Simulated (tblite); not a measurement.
# C6H10ClNSi: the cost of one run

Computed with tblite 0.8.0 and PySCF 2.14.0, with density-fitted response routines of our own, on a single molecule in the gas phase. Atoms are numbered from 0 throughout.

### 1 The molecule as given

19 atoms, charge 0, multiplicity 1; geometry from: force field or distance geometry start.

Bonds of the start (Å): C0–N1 1.27, N1–C2 1.41, C2–C3 1.51, C3–C4 1.31, C4–C5 1.51, C5–C6 1.52, C6–Si7 1.88, Si7–Cl8 2.08, Si7–C2 1.87, C0–H9 1.09, C0–H10 1.09, C2–H11 1.11, C3–H12 1.09, C4–H13 1.09, C5–H14 1.10, C5–H15 1.09, C6–H16 1.10, C6–H17 1.10, Si7–H18 1.49.

### 2 Relaxing the molecule with GFN2-xTB

What the job is given:

```
{"job": {"kind": "relax", "xc": "GFN2-xTB", "basis": "xTB"}, "charge": 0, "multiplicity": 1}
C      3.097100    -0.266000    -0.341600
N      2.009400    -0.850300    -0.052300
C      0.775400    -0.420500    -0.575000
C      0.574000     1.008200    -0.139000
C     -0.601700     1.581000    -0.025700
C     -1.872200     0.839900    -0.378100
C     -1.948400    -0.300200     0.619900
Si    -0.618200    -1.501800     0.052900
Cl     0.017100    -2.768300     1.576000
H      3.107900     0.597700    -1.008200
H      4.047400    -0.595700     0.065300
H      0.844400    -0.468600    -1.686000
H      1.443500     1.595100     0.142200
H     -0.653100     2.622000     0.299400
H     -1.747800     0.420900    -1.389700
H     -2.731200     1.502600    -0.325600
H     -1.668900     0.091900     1.604800
H     -2.942300    -0.769300     0.656400
H     -1.142300    -2.309200    -1.088000
```

Run with:

```bash
$ OMP_NUM_THREADS=1 python probes_run.py task.json out
```

This one command runs all jobs of the session in turn.

**Question.** How long does this first job take on 1 thread of Intel Xeon at 2.50GHz, shared host, and how much memory does it need?

About 4.5 s, with a peak of 0.18 GiB.
